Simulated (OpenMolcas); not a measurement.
# A workflow on CH4F2OSi (SMILES C[Si](O)(F)F)

Wanted: the energy (HF/ANO-RCC-MB), then a single-point energy (CASSCF(2,2)/ANO-RCC-VDZP), then an energy scan (CASPT2(2,2)/ANO-RCC-VDZP), then an energy scan (SC-NEVPT2(2,2)/ANO-RCC-VDZP), then the energy along one coordinate (MC-PDFT[tPBE](2,2)/ANO-RCC-VDZP) of CH4F2OSi. 

Program for the calculation: OpenMolcas 26.06.

## 1. The system as given

CH4F2OSi has 9 atoms, charge 0, and is taken as a singlet. As SMILES, `C[Si](O)(F)F`. The coordinates come from a PBE0-D4/def2-TZVP relaxation. This is one conformer, not always the lowest.

Bond lengths: C1–Si2 1.831 Å, Si2–O3 1.621 Å, Si2–F4 1.590 Å, Si2–F5 1.590 Å, C1–H6 1.092 Å, C1–H7 1.092 Å, C1–H8 1.092 Å, O3–H9 0.958 Å. Some angles: C1–Si2–O3 109.9°, C1–Si2–F4 111.2°, C1–Si2–F5 111.2°, O3–Si2–F4 110.0°, O3–Si2–F5 110.0°, F4–Si2–F5 104.6°, Si2–C1–H6 110.5°, Si2–C1–H7 110.5°, Si2–C1–H8 110.6°, Si2–O3–H9 119.7°.

## 2. A single-point energy at HF/ANO-RCC-MB (DKH2) (run 1)

Contents of struct.xyz:

```xyz
9

C     -1.189400     0.338900    -0.162200
Si     0.580100    -0.130700    -0.192500
O      1.083400    -0.479900     1.308000
F      0.827400    -1.374000    -1.151900
F      1.471900     1.032700    -0.807900
H     -1.795500    -0.480100     0.229600
H     -1.342100     1.213300     0.473300
H     -1.540100     0.577500    -1.168100
H      1.992700    -0.743900     1.454700
```

Contents of step1.input:

```
* CH4F2OSi Hartree-Fock
>>> EXPORT MOLCAS_PRINT=2
&GATEWAY
Coord = struct.xyz
Basis = ANO-RCC-MB
Group = NoSym
&SEWARD
&SCF
PrOrbitals = 0
&LOCALISATION
Occupied
Freeze
Pipek-Mezey
&LOCALISATION
FileOrb = $Project.LocOrb
Virtual
Pipek-Mezey
```

Run with:

```sh
$ export MOLCAS_MEM=1860
$ pymolcas step1.input > step1.log
```

Standard output:

```text
--- Start Module: gateway ---
[...]
--- Stop Module: gateway /rc=_RC_ALL_IS_WELL_ ---
[...]
      Basis functions           33
[...]
       Convergence after   9 Iterations
[...]
::    Total SCF energy                               -603.6053263991
[...]
      Total spin, S                                     0.0000000000
[...]
      Total electronic charge=   50.000000
      Total            charge=   -0.000000
[...]
      Dipole Moment (debye):
      Origin of the operator (angstrom)=    0.6149   -0.1345   -0.2311
                   X= -6.3781E-01               Y=  4.2895E-02               Z=  8.9813E-01           Total=  1.1024E+00
      Quadrupole Moment (debye*angstrom):
[...]
--- Start Module: localisation ---
[...]
--- Stop Module: localisation /rc=_RC_ALL_IS_WELL_ ---
--- Start Module: localisation ---
[...]
--- Stop Module: localisation /rc=_RC_ALL_IS_WELL_ ---
[...]
```

It took 2.6 s on 1 thread of Intel Xeon 6975P-C (Granite Rapids), shared host; peak memory 0.41 GiB.

## 3. The energy at CASSCF(2,2)/ANO-RCC-VDZP (DKH2, RICD fitting) (run 2)

struct.xyz is that of step 2.

Contents of step2.inp:

```
* CH4F2OSi CASSCF

&GATEWAY
 COORD=struct.xyz
 BASIS=ANO-RCC-MB
 GROUP=NoSym

&SEWARD

&RASSCF
 FILEORB=$CurrDir/step1.LocOrb
 ALTER=2
 1 14 25
 1 26 33
 SPIN=1
 NACTEL=2 0 0
 INACTIVE=24
 RAS2=2
 ORBLISTING=Nothing
>>> COPY $Project.RunFile RUNFIL1
>>> COPY $Project.RasOrb INPORB

&GATEWAY
 COORD=struct.xyz
 BASIS=ANO-RCC-VDZP
 GROUP=NoSym
 RICD

&SEWARD
>>> COPY $Project.RunFile RUNFIL2

&EXPBAS

&RASSCF
 FILEORB=$Project.ExpOrb
 SPIN=1
 NACTEL=2 0 0
 INACTIVE=24
 RAS2=2
 ORBLISTING=Nothing
```

Run with:

```sh
$ export MOLCAS_MEM=1860
$ pymolcas step2.inp > step2.log
```

Standard output:

```text
--- Start Module: gateway ---
[...]
--- Stop Module: gateway /rc=_RC_ALL_IS_WELL_ ---
[...]
      Basis functions           33
[...]
      Number of active orbitals                  2
[...]
      Spin quantum number                      0.0
[...]
      Active orbitals                            2
[...]
      Number of CSFs                             3
[...]
      Number of root(s) required                 1
[...]
      Convergence after 12 iterations
[...]
      printout of CI-coefficients larger than  0.05 for root  1
      energy=    -603.623222
      conf/sym  11     Coeff  Weight
             1  20   0.99504 0.99009
             3  02  -0.09952 0.00991
      Natural orbitals and occupation numbers for root  1
      sym 1:   1.980190   0.019810
      ************************************************************************************************************************
      *                                                    Final results                                                     *
[...]
::    RASSCF root number  1 Total energy:   -603.62322232
[...]
      Basis functions           94
[...]
--- Start Module: expbas ---
[...]
--- Stop Module: expbas /rc=_RC_ALL_IS_WELL_ ---
--- Start Module: rasscf ---
[...]
      Convergence after 19 iterations
[...]
      Natural orbitals and occupation numbers for root  1
      sym 1:   1.982526   0.017474
      ************************************************************************************************************************
      *                                                    Final results                                                     *
[...]
::    RASSCF root number  1 Total energy:   -604.06697128
[...]
      Total electronic charge=   50.000000
      Total            charge=   -0.000000
[...]
      Dipole Moment (debye):
      Origin of the operator (angstrom)=    0.6149   -0.1345   -0.2311
                   X= -8.5938E-01               Y=  7.4305E-02               Z=  1.0927E+00           Total=  1.3922E+00
      Quadrupole Moment (debye*angstrom):
[...]
--- Stop Module: rasscf /rc=_RC_ALL_IS_WELL_ ---
[...]
```

It took 8.7 s on 1 thread of Intel Xeon 6975P-C (Granite Rapids), shared host; peak memory 0.41 GiB.

## 4. The energy along one coordinate at CASPT2(2,2)/ANO-RCC-VDZP (DKH2, RICD fitting, ipea shift 0.25 Eh, pt2 variant SS) (run 3)

Contents of step3.inp:

```
>>> COPY $CurrDir/step2.RasOrb $Project.RasOrb
>>> ForEach K in (1, 2, 3, 4, 5, 6, 7, 8, 9)

&GATEWAY
  Coord
  $CurrDir/point$K.xyz
  Basis
  ANO-RCC-VDZP
  Group
  NoSym
  RICD

&SEWARD

&RASSCF
  FileOrb
  $Project.RasOrb
  Spin
  1
  Nactel
  2 0 0
  Inactive
  24
  Ras2
  2
  OrbListing
  Nothing

&CASPT2
  Imaginary
  0.2
  Frozen
  9
>>> EndDo
```

Run with:

```sh
$ export MOLCAS_MEM=1860
$ pymolcas step3.inp > step3.log
```

Standard output:

```text
[...]
      Basis functions           94
[...]
      Number of active orbitals                  2
[...]
      Spin quantum number                      0.0
[...]
      Active orbitals                            2
[...]
      Number of CSFs                             3
[...]
      Number of root(s) required                 1
[...]
      Convergence after 13 iterations
[...]
      printout of CI-coefficients larger than  0.05 for root  1
      energy=    -604.054529
      conf/sym  11     Coeff  Weight
             1  20   0.99703 0.99407
             3  02  -0.07700 0.00593
      Natural orbitals and occupation numbers for root  1
      sym 1:   1.988143   0.011857
      ************************************************************************************************************************
      *                                                    Final results                                                     *
[...]
::    RASSCF root number  1 Total energy:   -604.05452898
[...]
      E2 (Variational):          -0.8008830413
[...]
::    CASPT2 Root  1     Total energy:   -604.85541202
[...]
      Convergence after 14 iterations
[...]
      Natural orbitals and occupation numbers for root  1
      sym 1:   1.982536   0.017464
      ************************************************************************************************************************
      *                                                    Final results                                                     *
[...]
      Convergence after 16 iterations
[...]
      Natural orbitals and occupation numbers for root  1
      sym 1:   1.827019   0.172981
      ************************************************************************************************************************
      *                                                    Final results                                                     *
[...]
      Convergence after 14 iterations
[...]
      Natural orbitals and occupation numbers for root  1
      sym 1:   1.649830   0.350170
      ************************************************************************************************************************
      *                                                    Final results                                                     *
[...]
      Convergence after 12 iterations
[...]
      Natural orbitals and occupation numbers for root  1
      sym 1:   1.387379   0.612621
      ************************************************************************************************************************
      *                                                    Final results                                                     *
[...]
::    RASSCF root number  1 Total energy:   -603.89778591
[...]
::    CASPT2 Root  1     Total energy:   -604.67738951
[...]
      Convergence after 12 iterations
[...]
      Natural orbitals and occupation numbers for root  1
      sym 1:   1.153396   0.846604
      ************************************************************************************************************************
      *                                                    Final results                                                     *
[...]
::    RASSCF root number  1 Total energy:   -603.89152326
[...]
      Dipole Moment (debye):
      Origin of the operator (angstrom)=   -1.1846    0.3880   -0.5214
                   X= -2.5405E+00               Y=  6.2175E-01               Z=  4.0725E-01           Total=  2.6470E+00
      Quadrupole Moment (debye*angstrom):
[...]
      E2 (Variational):          -0.7756975837
      Total energy:            -604.6672208397
[...]
      Reference weight:           0.82306
[...]
::    CASPT2 Root  1     Total energy:   -604.66722084
[...]
```

Run time: 59 s. Hardware: 1 thread of Intel Xeon 6975P-C (Granite Rapids), shared host; peak memory 0.083 GiB.

The scan, from its lowest point:

| H9–O3 (Å) | energy (kJ/mol) |
| --- | --- |
| 0.862 | 35.6 |
| 0.958 | 0.0 |
| 1.054 | 15.9 |
| 1.198 | 83.5 |
| 1.389 | 196.1 |
| 1.629 | 325.2 |
| 1.916 | 433.6 |
| 2.300 | 503.0 |
| 2.874 | 529.7 |

## 5. An energy scan at SC-NEVPT2(2,2)/ANO-RCC-VDZP (DKH2, RICD fitting, pt2 variant SC-NEVPT2) (run 4)

Contents of step4.inp:

```
* CH4F2OSi NEVPT2
>>> COPY $CurrDir/step2.RasOrb $Project.RasOrb
>>> ForEach K in (1, 2, 3, 4, 5, 6, 7, 8, 9)

&GATEWAY
 Coord = $CurrDir/point$K.xyz
 Basis = ANO-RCC-VDZP
 Group = NoSym
 RICD

&SEWARD

&RASSCF
 FileOrb = $Project.RasOrb
 Spin = 1
 Nactel = 2 0 0
 Inactive = 24
 Ras2 = 2
 OrbListing = Nothing

&CASPT2
 SC-NEVPT2
 Frozen = 9
>>> EndDo
```

Run with:

```sh
$ export MOLCAS_MEM=1860
$ pymolcas step4.inp > step4.log
```

Standard output:

```text
--- Start Module: gateway ---
[...]
--- Stop Module: gateway /rc=_RC_ALL_IS_WELL_ ---
[...]
      Basis functions           94
[...]
      Number of active orbitals                  2
[...]
      Spin quantum number                      0.0
[...]
      Active orbitals                            2
[...]
      Number of CSFs                             3
[...]
      Number of root(s) required                 1
[...]
      Convergence after 13 iterations
[...]
      printout of CI-coefficients larger than  0.05 for root  1
      energy=    -604.054529
      conf/sym  11     Coeff  Weight
             1  20   0.99703 0.99407
             3  02  -0.07700 0.00593
      Natural orbitals and occupation numbers for root  1
      sym 1:   1.988143   0.011857
      ************************************************************************************************************************
      *                                                    Final results                                                     *
[...]
::    RASSCF root number  1 Total energy:   -604.05452898
[...]
      E2 (Variational):          -0.7999630110
[...]
::    SC-NEVPT2 Root  1     Total energy:   -604.85441635
[...]
      Convergence after 14 iterations
[...]
      Natural orbitals and occupation numbers for root  1
      sym 1:   1.982536   0.017464
      ************************************************************************************************************************
      *                                                    Final results                                                     *
[...]
      Convergence after 16 iterations
[...]
      Natural orbitals and occupation numbers for root  1
      sym 1:   1.827019   0.172981
      ************************************************************************************************************************
      *                                                    Final results                                                     *
[...]
      Convergence after 14 iterations
[...]
      Natural orbitals and occupation numbers for root  1
      sym 1:   1.649830   0.350170
      ************************************************************************************************************************
      *                                                    Final results                                                     *
[...]
      Convergence after 12 iterations
[...]
      Natural orbitals and occupation numbers for root  1
      sym 1:   1.387379   0.612621
      ************************************************************************************************************************
      *                                                    Final results                                                     *
[...]
::    RASSCF root number  1 Total energy:   -603.89778591
[...]
::    SC-NEVPT2 Root  1     Total energy:   -604.67329442
[...]
--- Start Module: rasscf ---
[...]
      Convergence after 12 iterations
[...]
      Natural orbitals and occupation numbers for root  1
      sym 1:   1.153396   0.846604
      ************************************************************************************************************************
      *                                                    Final results                                                     *
[...]
::    RASSCF root number  1 Total energy:   -603.89152326
[...]
      Total electronic charge=   50.000000
      Total            charge=   -0.000000
[...]
--- Stop Module: rasscf /rc=_RC_ALL_IS_WELL_ ---
[...]
      E2 (Variational):          -0.7717594178
      Total energy:            -604.6632826738
[...]
      Reference weight:           0.82363
[...]
::    SC-NEVPT2 Root  1     Total energy:   -604.66328267
[...]
```

Run time: 52 s. Hardware: 1 thread of Intel Xeon 6975P-C (Granite Rapids), shared host; peak memory 0.083 GiB.

The scan, from its lowest point:

| H9–O3 (Å) | energy (kJ/mol) |
| --- | --- |
| 0.862 | 38.4 |
| 0.958 | 0.0 |
| 1.054 | 13.3 |
| 1.198 | 78.6 |
| 1.389 | 191.9 |
| 1.629 | 326.6 |
| 1.916 | 441.9 |
| 2.300 | 513.9 |
| 2.874 | 540.2 |

## 6. The energy along one coordinate at MC-PDFT[tPBE](2,2)/ANO-RCC-VDZP (DKH2, RICD fitting) (run 5)

Contents of step5.input:

```
>>> COPY $CurrDir/step2.RasOrb $Project.RasOrb
>>> ForEach K in (1, 2, 3, 4, 5, 6, 7, 8, 9)

&GATEWAY
 COORD
 $CurrDir/point$K.xyz
 BASIS
 ANO-RCC-VDZP
 GROUP
 NoSym
 RICD

&SEWARD

&RASSCF
 FILEORB
 $Project.RasOrb
 SPIN
 1
 NACTEL
 2 0 0
 INACTIVE
 24
 RAS2
 2
 ORBLISTING
 Nothing

&MCPDFT
 KSDFT
 T:PBE
>>> EndDo
```

Run with:

```sh
$ export MOLCAS_MEM=1860
$ pymolcas step5.input > step5.log
```

Standard output:

```text
--- Start Module: gateway ---
[...]
--- Stop Module: gateway /rc=_RC_ALL_IS_WELL_ ---
[...]
      Basis functions           94
[...]
      Number of active orbitals                  2
[...]
      Spin quantum number                      0.0
[...]
      Active orbitals                            2
[...]
      Number of CSFs                             3
[...]
      Number of root(s) required                 1
[...]
      Convergence after 13 iterations
[...]
      printout of CI-coefficients larger than  0.05 for root  1
      energy=    -604.054529
      conf/sym  11     Coeff  Weight
             1  20   0.99703 0.99407
             3  02  -0.07700 0.00593
      Natural orbitals and occupation numbers for root  1
      sym 1:   1.988143   0.011857
      ************************************************************************************************************************
      *                                                    Final results                                                     *
[...]
::    RASSCF root number  1 Total energy:   -604.05452898
[...]
::    MCPDFT root number  1 Total energy:   -605.58090344
[...]
      Convergence after 14 iterations
[...]
      Natural orbitals and occupation numbers for root  1
      sym 1:   1.982536   0.017464
      ************************************************************************************************************************
      *                                                    Final results                                                     *
[...]
      Convergence after 16 iterations
[...]
      Natural orbitals and occupation numbers for root  1
      sym 1:   1.827019   0.172981
      ************************************************************************************************************************
      *                                                    Final results                                                     *
[...]
      Convergence after 14 iterations
[...]
      Natural orbitals and occupation numbers for root  1
      sym 1:   1.649830   0.350170
      ************************************************************************************************************************
      *                                                    Final results                                                     *
[...]
      Convergence after 12 iterations
[...]
      Natural orbitals and occupation numbers for root  1
      sym 1:   1.387379   0.612621
      ************************************************************************************************************************
      *                                                    Final results                                                     *
[...]
::    RASSCF root number  1 Total energy:   -603.89778591
[...]
::    MCPDFT root number  1 Total energy:   -605.39507239
[...]
      Convergence after 12 iterations
[...]
      Natural orbitals and occupation numbers for root  1
      sym 1:   1.153396   0.846604
      ************************************************************************************************************************
      *                                                    Final results                                                     *
[...]
::    RASSCF root number  1 Total energy:   -603.89152326
[...]
      Total electronic charge=   50.000000
      Total            charge=   -0.000000
[...]
      Dipole Moment (debye):
      Origin of the operator (angstrom)=   -1.1846    0.3880   -0.5214
                   X= -2.5405E+00               Y=  6.2175E-01               Z=  4.0725E-01           Total=  2.6470E+00
      Quadrupole Moment (debye*angstrom):
[...]
::    MCPDFT root number  1 Total energy:   -605.38356709
[...]
```

Run time: 58 s. Hardware: 1 thread of Intel Xeon 6975P-C (Granite Rapids), shared host; peak memory 0.083 GiB.

The scan, from its lowest point:

| H9–O3 (Å) | energy (kJ/mol) |
| --- | --- |
| 0.862 | 35.9 |
| 0.958 | 0.0 |
| 1.054 | 15.2 |
| 1.198 | 81.6 |
| 1.389 | 193.4 |
| 1.629 | 325.1 |
| 1.916 | 443.1 |
| 2.300 | 523.8 |
| 2.874 | 554.0 |

## 7. What came out

```
                                                         quantity          value
                               run 1, HF/ANO-RCC-MB: total energy  -603.60533 Eh
                              run 1, HF/ANO-RCC-MB: dipole moment         1.10 D
                                run 1, HF/ANO-RCC-MB: HOMO energy      -14.63 eV
                                run 1, HF/ANO-RCC-MB: LUMO energy        7.30 eV
                              run 1, HF/ANO-RCC-MB: HOMO–LUMO gap       21.92 eV
                    run 2, CASSCF(2,2)/ANO-RCC-VDZP: total energy  -604.06697 Eh
  run 2, CASSCF(2,2)/ANO-RCC-VDZP: dipole moment (CASSCF density)         1.39 D
       run 3, CASPT2(2,2)/ANO-RCC-VDZP: lowest energy of the scan  -604.86895 Eh
    run 4, SC-NEVPT2(2,2)/ANO-RCC-VDZP: lowest energy of the scan  -604.86903 Eh
run 5, MC-PDFT[tPBE](2,2)/ANO-RCC-VDZP: lowest energy of the scan  -605.59457 Eh
```
